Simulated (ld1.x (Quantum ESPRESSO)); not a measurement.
# Pseudopotential generation for Ba: PAW, PBE

Task: generate the file, and judge it by its errors in other configurations, its logarithmic derivatives, its ghosts and its cutoff.

The numbers are computed with ld1.x (Quantum ESPRESSO) 7.5 (PBE, scalar-relativistic, spin-unpolarised reference atom).

### Step 1. The atom and the settings

The settings as typed:

| Item | Value |
| --- | --- |
| element | barium (Ba, Z = 56) |
| type | PAW |
| frozen core | [Kr] 4d10 |
| valence charge | 10 |
| reference configuration | 5s2 5p6 5d0 6s2 6p0 |
| partial waves | 5s (bound): rcut 2.10, rcutus 2.80 bohr; 6s (bound): rcut 2.10, rcutus 2.80 bohr; 5p (bound): rcut 3.15, rcutus 3.60 bohr; 6p (bound, empty): rcut 3.15, rcutus 3.60 bohr; 5d (bound, empty): rcut 4.60, rcutus 4.85 bohr; 5d channel at 4.25 Ry: rcut 4.60, rcutus 4.85 bohr |
| local potential | all-electron potential smoothed inside 4.15 bohr (lloc = -1) |
| core correction | Bessel-smoothed model core inside 1.25 bohr |
| augmentation charge | BG, radius 2.00 bohr |

The nodes and maxima of the atom's own shells, from an earlier all-electron run, set the scale for the radii.

All-electron outer shells of the reference configuration (PBE, scalar-relativistic, ld1.x):

```
shell  level (eV)  outermost node (bohr)  outermost maximum (bohr)
   4p     -181.00                   0.35                      0.65
   4d      -89.68                   0.32                      0.70
   5s      -33.67                   0.80                      1.47
   5p      -18.74                   0.86                      1.67
   6s       -3.23                   1.97                      4.16
   5d       -2.02                   1.00                      2.49
   6p       -1.24                   2.36                      5.40
```

### Step 2. Generating the potential

The input, Ba.in:

```
 &input
   title='Ba', zed=56., rel=1, dft='PBE', iswitch=3,
   config='[Xe] 5d0 6s2 6p0',
   nld=3, rlderiv=5.25, eminld=-4.0, emaxld=5.0, deld=0.02
 /
 &inputp
   pseudotype=3, lpaw=.true., tm=.true., lloc=-1, rcloc=4.15,
   nlcc=.true., new_core_ps=.true., rcore=1.25,
   which_augfun='BG', rmatch_augfun=2.00,
   file_pseudopw='Ba.UPF', file_wfcaegen='ae.wfc', file_wfcncgen='nc.wfc', file_beta='beta', file_chi='chi', file_wfcusgen='us.wfc'
 /
6
5S  1  0   2.00   0.00  2.10  2.80  0.0
6S  2  0   2.00   0.00  2.10  2.80  0.0
5P  2  1   6.00   0.00  3.15  3.60  0.0
6P  3  1   0.00   0.00  3.15  3.60  0.0
5D  3  2   0.00   0.00  4.60  4.85  0.0
5D  3  2   0.00   4.25  4.60  4.85  0.0
 &test
   configts(1)='5s2 5p6 5d0 6s2 6p0'
 /
```

The run is started by

```sh
$ ld1.x < Ba.in > Ba.out
```

What the program wrote to Ba.out (without the banner and most projector matrices):

```text
     Program LD1 v.7.5
     --------------------------- All-electron run ----------------------------

     Ba
     scalar relativistic calculation

     atomic number is 56.00
     dft =PBE   lsd =0 sic =0 latt =0  beta=0.20 tr2=1.0E-14
     Exchange-correlation= PBE
                           (   1   4   3   4   0   0   0)
     mesh =1251 r(mesh) =  99.44933 a.u. xmin = -7.00 dx = 0.01250
     1 Ry =  13.60569312 eV, c = 137.03599908

     n l     nl                  e(Ry)          e(Ha)          e(eV)
     1 0     1S 1( 2.00)     -2738.5853     -1369.2927    -37260.3516
     2 0     2S 1( 2.00)      -432.8599      -216.4299     -5889.3583
     2 1     2P 1( 6.00)      -388.1370      -194.0685     -5280.8732
     3 0     3S 1( 2.00)       -91.3707       -45.6853     -1243.1616
     3 1     3P 1( 6.00)       -77.0351       -38.5175     -1048.1154
     4 0     4S 1( 2.00)       -17.9264        -8.9632      -243.9009
     4 1     4P 1( 6.00)       -13.3031        -6.6515      -180.9974
     3 2     3D 1(10.00)       -56.2210       -28.1105      -764.9254
     5 0     5S 1( 2.00)        -2.4750        -1.2375       -33.6742
     5 1     5P 1( 6.00)        -1.3771        -0.6885       -18.7362
     4 2     4D 1(10.00)        -6.5915        -3.2957       -89.6816
     5 2     5D 1( 0.00)        -0.1483        -0.0742        -2.0184
     6 0     6S 1( 2.00)        -0.2374        -0.1187        -3.2298
     6 1     6P 1( 0.00)        -0.0914        -0.0457        -1.2431

     final scf error:  4.6E-15 reached in  24 iterations

     Etot =  -16271.136493 Ry,   -8135.568246 Ha, -221380.089882 eV

     Ekin =   17177.543448 Ry,    8588.771724 Ha,  233712.384758 eV
     Encl =  -39371.507813 Ry,  -19685.753907 Ha, -535676.653095 eV
     Eh   =    6317.763271 Ry,    3158.881635 Ha,   85957.548284 eV
     Exc  =    -394.935398 Ry,    -197.467699 Ha,   -5373.369828 eV

     normalization and overlap integrals

     s(1S/1S) =  1.000000  <r> =   0.0256  <r2> =    0.0009  r(max) =   0.0164
     s(2S/2S) =  1.000000  <r> =   0.1097  <r2> =    0.0142  r(max) =   0.0930
     s(2P/2P) =  1.000000  <r> =   0.0962  <r2> =    0.0113  r(max) =   0.0742
     s(3S/3S) =  1.000000  <r> =   0.2919  <r2> =    0.0974  r(max) =   0.2657
     s(3P/3P) =  1.000000  <r> =   0.2899  <r2> =    0.0975  r(max) =   0.2591
     s(4S/4S) =  1.000000  <r> =   0.6739  <r2> =    0.5124  r(max) =   0.6217
     s(4P/4P) =  1.000000  <r> =   0.7155  <r2> =    0.5822  r(max) =   0.6535
     s(3D/3D) =  1.000000  <r> =   0.2666  <r2> =    0.0839  r(max) =   0.2148
     s(5S/5S) =  1.000000  <r> =   1.6386  <r2> =    3.0189  r(max) =   1.4728
     s(5P/5P) =  1.000000  <r> =   1.9202  <r2> =    4.1873  r(max) =   1.6689
     s(4D/4D) =  1.000000  <r> =   0.8004  <r2> =    0.7442  r(max) =   0.6957
     s(5D/5D) =  1.000000  <r> =   3.5600  <r2> =   15.5520  r(max) =   2.4897
     s(6S/6S) =  1.000000  <r> =   4.7902  <r2> =   25.9466  r(max) =   4.1564
     s(6P/6P) =  1.000000  <r> =   6.4470  <r2> =   47.4223  r(max) =   5.4040

     ------------------------ End of All-electron run ------------------------

     --------------------- Generating PAW atomic setup --------------------

      Generating local potential from pseudized AE potential:
      Matching radius rcloc =   4.1500

      Local pseudo, rcloc= 4.156 Estimated cut-off energy=     3.64 Ry

      Computing core charge for nlcc:

       r > 1.25 : true rho core
      Core charge pseudized with two Bessel functions
      Integrated core pseudo-charge :  18.07
      Wfc-us  5S rcutus= 2.786  Estimated cut-off energy=     7.23 Ry
      Wfc-us  6S rcutus= 2.786  Estimated cut-off energy=    14.66 Ry
      Wfc-us  5P rcutus= 3.577  Estimated cut-off energy=     6.87 Ry
      Wfc-us  6P rcutus= 3.577  Estimated cut-off energy=    12.88 Ry
      Wfc-us  5D rcutus= 4.829  Estimated cut-off energy=     5.00 Ry
      Wfc-us  5D rcutus= 4.829  Estimated cut-off energy=     6.52 Ry

     Required augmentation: BG   radius:    2.000000
     Message from routine us2paw:
     WARNING: using Bloechl style augmentation functions is not a good idea, as analytical overlap are not implemented in pwscf: use BESSEL or GAUSS instead.
     Message from routine us2paw:
     WARNING: using Bloechl style augmentation functions is not a good idea, as analytical overlap are not implemented in pwscf: use BESSEL or GAUSS instead.
     Message from routine us2paw:
     WARNING: using Bloechl style augmentation functions is not a good idea, as analytical overlap are not implemented in pwscf: use BESSEL or GAUSS instead.
     Message from routine us2paw:
     WARNING: using Bloechl style augmentation functions is not a good idea, as analytical overlap are not implemented in pwscf: use BESSEL or GAUSS instead.
     [... 1 repeated line left out ...]
     WARNING: using Bloechl style augmentation functions is not a good idea, as analytical overlap are not implemented in pwscf: use BESSEL or GAUSS instead.
     [... 1 repeated line left out ...]
     WARNING: using Bloechl style augmentation functions is not a good idea, as analytical overlap are not implemented in pwscf: use BESSEL or GAUSS instead.
     [... 1 repeated line left out ...]
     WARNING: using Bloechl style augmentation functions is not a good idea, as analytical overlap are not implemented in pwscf: use BESSEL or GAUSS instead.
     [... 1 repeated line left out ...]
     WARNING: using Bloechl style augmentation functions is not a good idea, as analytical overlap are not implemented in pwscf: use BESSEL or GAUSS instead.
     [... 1 repeated line left out ...]
     WARNING: using Bloechl style augmentation functions is not a good idea, as analytical overlap are not implemented in pwscf: use BESSEL or GAUSS instead.
     [... 1 repeated line left out ...]
     WARNING: using Bloechl style augmentation functions is not a good idea, as analytical overlap are not implemented in pwscf: use BESSEL or GAUSS instead.
     [... 1 repeated line left out ...]
     WARNING: using Bloechl style augmentation functions is not a good idea, as analytical overlap are not implemented in pwscf: use BESSEL or GAUSS instead.
     [... 1 repeated line left out ...]
     WARNING: using Bloechl style augmentation functions is not a good idea, as analytical overlap are not implemented in pwscf: use BESSEL or GAUSS instead.
     [... 1 repeated line left out ...]
     WARNING: using Bloechl style augmentation functions is not a good idea, as analytical overlap are not implemented in pwscf: use BESSEL or GAUSS instead.
     [... 1 repeated line left out ...]
     WARNING: using Bloechl style augmentation functions is not a good idea, as analytical overlap are not implemented in pwscf: use BESSEL or GAUSS instead.
     [... 1 repeated line left out ...]
     WARNING: using Bloechl style augmentation functions is not a good idea, as analytical overlap are not implemented in pwscf: use BESSEL or GAUSS instead.
     [... 1 repeated line left out ...]
     WARNING: using Bloechl style augmentation functions is not a good idea, as analytical overlap are not implemented in pwscf: use BESSEL or GAUSS instead.
     [... 1 repeated line left out ...]
     WARNING: using Bloechl style augmentation functions is not a good idea, as analytical overlap are not implemented in pwscf: use BESSEL or GAUSS instead.
     [... 1 repeated line left out ...]
     WARNING: using Bloechl style augmentation functions is not a good idea, as analytical overlap are not implemented in pwscf: use BESSEL or GAUSS instead.
     [... 1 repeated line left out ...]
     WARNING: using Bloechl style augmentation functions is not a good idea, as analytical overlap are not implemented in pwscf: use BESSEL or GAUSS instead.
     [... 1 repeated line left out ...]
     WARNING: using Bloechl style augmentation functions is not a good idea, as analytical overlap are not implemented in pwscf: use BESSEL or GAUSS instead.
     [... 1 repeated line left out ...]
     WARNING: using Bloechl style augmentation functions is not a good idea, as analytical overlap are not implemented in pwscf: use BESSEL or GAUSS instead.
     [... 1 repeated line left out ...]
     WARNING: using Bloechl style augmentation functions is not a good idea, as analytical overlap are not implemented in pwscf: use BESSEL or GAUSS instead.
     [... 1 repeated line left out ...]
     WARNING: using Bloechl style augmentation functions is not a good idea, as analytical overlap are not implemented in pwscf: use BESSEL or GAUSS instead.
     [... 1 repeated line left out ...]
     WARNING: using Bloechl style augmentation functions is not a good idea, as analytical overlap are not implemented in pwscf: use BESSEL or GAUSS instead.
     [... 1 repeated line left out ...]
     WARNING: using Bloechl style augmentation functions is not a good idea, as analytical overlap are not implemented in pwscf: use BESSEL or GAUSS instead.
     Gaussians generated with zeta:     7.562500

     Estimated PAW energy = -436.043354 Ryd

     The PAW screened D coefficients
    -8.26446    -3.36331     0.00000     0.00000     0.00000     0.00000
    -3.36331    -2.15159     0.00000     0.00000     0.00000     0.00000
     0.00000     0.00000    -2.66974    -1.60734     0.00000     0.00000
     0.00000     0.00000    -1.60734    -2.27299     0.00000     0.00000
     0.00000     0.00000     0.00000     0.00000    -0.39295     0.81634
     0.00000     0.00000     0.00000     0.00000     0.81634    -3.88900

     The PAW descreened D coefficients (US)
    -5.21258    -1.38124     0.00000     0.00000     0.00000     0.00000
    -1.38124    -0.93097     0.00000     0.00000     0.00000     0.00000
     0.00000     0.00000    -3.32140    -0.81532     0.00000     0.00000
     0.00000     0.00000    -0.81532    -1.03092     0.00000     0.00000
     0.00000     0.00000     0.00000     0.00000    -0.82379     0.08790
     0.00000     0.00000     0.00000     0.00000     0.08790    -1.69609

     ------------------- End of pseudopotential generation -------------------

     [... the all-electron block is printed once more ...]


     Computing logarithmic derivative in   5.23789
     Computing logarithmic derivative in   5.23789
     Computing the partial wave expansion
     R is outside the sphere for l=    0 j= 0.00
     R is outside the sphere for l=    0 j= 0.00
     R is outside the sphere for l=    1 j= 0.00
     R is outside the sphere for l=    1 j= 0.00
     R is outside the sphere for l=    2 j= 0.00
     R is outside the sphere for l=    2 j= 0.00

     ---------------------- Testing the pseudopotential ----------------------

     Ba
     scalar relativistic calculation

     atomic number is 56.00   valence charge is 10.00
     dft = SLA  PW   PBX  PBC   lsd =0 sic =0 latt =0  beta=0.20 tr2=1.0E-14
     mesh =1251 r(mesh) =  99.44933 xmin = -7.00 dx = 0.01250

     n l     nl             e AE (Ry)        e PS (Ry)    De AE-PS (Ry)
     1 0     5S   1( 2.00)       -2.47501       -2.47502        0.00002
     2 1     5P   1( 6.00)       -1.37708       -1.37713        0.00004
     3 2     5D   1( 0.00)       -0.14835       -0.14837        0.00002
     2 0     6S   1( 2.00)       -0.23738       -0.23738       -0.00000
     3 1     6P   1( 0.00)       -0.09137       -0.09136       -0.00001

     eps = 9.6E-16  iter = 11

     Etot =  -16271.136493 Ry,   -8135.568246 Ha, -221380.089882 eV
     Etotps =  -436.043354 Ry,    -218.021677 Ha,   -5932.672063 eV

     Ekin =      89.436422 Ry,      44.718211 Ha,    1216.844508 eV
     Encl =    -170.037659 Ry,     -85.018829 Ha,   -2313.480204 eV
     Ehrt =      39.493119 Ry,      19.746560 Ha,     537.331261 eV
     Ecxc =    -394.935236 Ry,    -197.467618 Ha,   -5373.367629 eV
     (Ecc =     -43.670753 Ry,     -21.835376 Ha,    -594.170858 eV)

     ---------------------- End of pseudopotential test ----------------------
```

It took 1.3 s on 1 thread of Neoverse-V1, shared host. This counts the later configuration tests of the new file too.

All-electron and pseudo partial waves u(r) = r·R(r), from the program's wave files:

```
r (bohr)    6s AE    6s PS    6p AE    6p PS
   0.242   0.0938   0.2382   0.0641   0.0430
   0.485  -0.1430   0.4293  -0.0972   0.1598
   0.728  -0.0425   0.5373  -0.0585   0.3159
   0.970   0.1497   0.5494   0.0672   0.4652
   1.212   0.2391   0.4762   0.1563   0.5664
   1.455   0.2192   0.3440   0.1858   0.5924
   1.698   0.1309   0.1860   0.1668   0.5373
   1.940   0.0138   0.0312   0.1174   0.4180
   2.182  -0.1064  -0.1043   0.0523   0.2635
   2.425  -0.2159  -0.2166  -0.0184   0.1055
   2.668  -0.3079  -0.3079  -0.0880  -0.0309
   2.910  -0.3807  -0.3807  -0.1527  -0.1343
   3.152  -0.4357  -0.4357  -0.2112  -0.2082
   3.395  -0.4752  -0.4752  -0.2629  -0.2629
   3.637  -0.5012  -0.5012  -0.3076  -0.3076
   3.880  -0.5161  -0.5161  -0.3456  -0.3456
   4.122  -0.5213  -0.5213  -0.3768  -0.3768
   4.365  -0.5184  -0.5184  -0.4017  -0.4017
   4.608  -0.5088  -0.5088  -0.4204  -0.4204
   4.850  -0.4938  -0.4938  -0.4333  -0.4333
   5.092  -0.4747  -0.4747  -0.4410  -0.4410
   5.335  -0.4524  -0.4524  -0.4440  -0.4440
   5.578  -0.4279  -0.4279  -0.4430  -0.4430
   5.820  -0.4022  -0.4022  -0.4385  -0.4385
   6.062  -0.3760  -0.3760  -0.4312  -0.4312
   6.305  -0.3497  -0.3497  -0.4216  -0.4216
```

### Step 3. Testing the new file in other configurations

The input, Ba.test.in:

```
 &input
   title='Ba', zed=56., rel=1, dft='PBE', iswitch=2,
   config='[Xe] 5d0 6s2 6p0'
 /
 &test
   file_pseudo='Ba.UPF', nconf=8,
   configts(1)='5s2 5p6 5d0 6s2 6p0',
   configts(2)='5s2 5p6 5d0 6s1 6p0',
   configts(3)='5s2 5p6 5d0 6s0 6p0',
   configts(4)='5s2 5p6 5d0 6s1.5 6p0',
   configts(5)='5s2 5p6 5d0 6s1 6p1',
   configts(6)='5s2 5p5 5d0 6s2 6p0',
   configts(7)='5s2 5p6 5d0 6s0 6p1',
   configts(8)='5s2 5p6 5d0 6s0 6p2'
 /
```

The run is started by

```sh
$ ld1.x < Ba.test.in > Ba.test.out
```

Ba.test.out, the pseudopotential blocks:

```text
     ---------------------- Testing the pseudopotential ----------------------

     Ba
     scalar relativistic calculation

     atomic number is 56.00   valence charge is 10.00
     dft =SLA  PW   PBX  PBC   lsd =0 sic =0 latt =0  beta=0.20 tr2=1.0E-14
     mesh =1251 r(mesh) =  99.44933 xmin = -7.00 dx = 0.01250

     n l     nl             e AE (Ry)        e PS (Ry)    De AE-PS (Ry)
     1 0     5S   1( 2.00)       -2.47501       -2.47502        0.00002
     2 1     5P   1( 6.00)       -1.37708       -1.37713        0.00004
     3 2     5D   1( 0.00)       -0.14835       -0.14837        0.00002
     2 0     6S   1( 2.00)       -0.23738       -0.23738       -0.00000
     3 1     6P   1( 0.00)       -0.09137       -0.09136       -0.00001

     eps = 8.6E-16  iter = 11

     Etot =  -16271.136493 Ry,   -8135.568246 Ha, -221380.089881 eV
     Etotps =  -436.043354 Ry,    -218.021677 Ha,   -5932.672063 eV

     Ekin =      89.436422 Ry,      44.718211 Ha,    1216.844507 eV
     Encl =    -170.037659 Ry,     -85.018829 Ha,   -2313.480202 eV
     Ehrt =      39.493119 Ry,      19.746560 Ha,     537.331261 eV
     Ecxc =    -394.935236 Ry,    -197.467618 Ha,   -5373.367628 eV
     (Ecc =     -43.670753 Ry,     -21.835376 Ha,    -594.170858 eV)

     ---------------------- End of pseudopotential test ----------------------
```

7 tests gave no usable energy difference (5s2 5p6 5d0 6s1 6p0; 5s2 5p6 5d0 6s0 6p0; 5s2 5p6 5d0 6s1.5 6p0; 5s2 5p6 5d0 6s1 6p1; others); the test run stopped with "negative rho".

### Step 4. Does it scatter like the atom?

Taken from the files of the generation run. The phase is arctan(r·u′/u) with u = r·R, unwrapped, with energies in Ry. A pole is an energy at which the radial function vanishes at the test radius. The pseudo phase is shifted by a multiple of π to meet the all-electron one at the reference energy. Levels narrower than the energy grid can be missing from the poles. 

| channel | radius (bohr) | reference (Ry) | poles AE | poles PS | window around the reference with phases within 0.05 rad (Ry) | largest difference near zero (rad) |
| --- | --- | --- | --- | --- | --- | --- |
| s | 5.24 | -0.24 | -2.47, 0.13, 2.23 | -2.47, 0.13, 2.38 | below 0.9 | 0.030 |
| p | 5.24 | -0.09 | -1.36, 0.56, 2.82 | -1.36, 0.56, 3.13 | below 1.3 | 0.005 |
| d | 5.24 | -0.15 | -0.04, 1.43, 3.90 | -3.40, 0.02, 3.89 | -0.2 to -0.1 | 2.557 |

Phases (rad) along the scan:

```
E (Ry)    d AE    d PS     s AE     s PS
 -4.00   1.474   4.603    1.471    1.471
 -3.52   1.468   4.301    1.464    1.464
 -3.04   1.460   1.487    1.454    1.454
 -2.56   1.449   1.468    1.441    1.441
 -2.08   1.435   1.454   -1.716   -1.716
 -1.60   1.415   1.438   -1.743   -1.743
 -1.12   1.381   1.413   -1.793   -1.793
 -0.64   1.302   1.357   -1.954   -1.954
 -0.16  -0.820  -0.814   -4.334   -4.334
  0.32  -2.008  -1.697   -4.805   -4.803
  0.80  -4.351  -1.794   -5.135   -5.105
  1.28  -4.673  -1.964   -7.454   -7.370
  1.76  -4.788  -2.801   -7.768   -7.746
  2.24  -4.993  -4.287   -7.855   -7.836
  2.72  -7.364  -4.548   -7.921   -7.893
  3.20  -7.750  -4.639   -8.034   -7.958
  3.68  -7.830  -4.693   -9.188   -8.115
  4.16  -7.879  -4.738  -10.808  -10.065
  4.64  -7.936  -4.796  -10.927  -10.825
```

### Step 5. Plane-wave convergence, by spherical Bessel functions

A separate test, outside the generator: the pseudo-atom's Hamiltonian at the reference potential is diagonalised in spherical Bessel functions j_l(qr) that vanish at 20 bohr, with q² up to the cutoff.

All-electron valence levels (Ry): 5s -2.4750, 6s -0.2374, 5p -1.3771, 6p -0.0914, 5d -0.1484. The lowest levels of each channel (Ry) by cutoff; the last column sums, over occupied levels, occupation times the distance from the level at 400 Ry. A positive value at high cutoff is not a bound level.

```
cutoff (Ry)     s #1     s #2     p #1     p #2     d #1     d #2    f #1  Σ f·Δε (mRy)
          8  -2.4746  -0.2292  -1.3769  -0.0819  -2.7368  -0.1483  0.0826          18.4
         10  -2.4747  -0.2355  -1.3770  -0.0901  -3.3697  -0.1484  0.0826           5.0
         12  -2.4749  -0.2371  -1.3771  -0.0909  -3.4097  -0.1484  0.0826           0.9
         15  -2.4750  -0.2373  -1.3771  -0.0912  -3.4278  -0.1484  0.0826           0.3
         18  -2.4750  -0.2373  -1.3771  -0.0912  -3.4498  -0.1484  0.0826           0.2
        400  -2.4750  -0.2374  -1.3771  -0.0913  -3.4504  -0.1484  0.0826           0.0
```

The sum stays within 10 mRy from 10 Ry and within 1 mRy from 12 Ry. The sum leaves out empty levels, which can need more. Ghost test: ghost state, bound below the all-electron valence or empty levels of the same l: d at -46.9 eV.

### Step 6. Summary of results

| quantity | value |
| --- | --- |
| cutoffs for 10 and 1 mRy, occupied levels | 10 Ry and 12 Ry |
| bound ghosts | d at -46.94 eV |
| configuration tests | no usable energy difference |
| largest phase difference near zero energy, channels read | 2.557 rad |
| lowest eigenvalue of the overlap (Bessel basis) | 0.030 (d) |

What this shows: A bound ghost (d) makes it unfit for use: electrons can fall into a state that the atom doesn't have. The test run broke off, so later configurations gave nothing; no test gave an energy difference. The potential is soft on the atom at that tolerance: the looser tolerance needs 10 Ry. The slowest occupied level is 6s: taken alone it needs 12 Ry to come within 1 mRy, against 8 Ry for 5s. Near zero energy the largest phase difference among the channels read is 2.56 rad, in the d channel. 
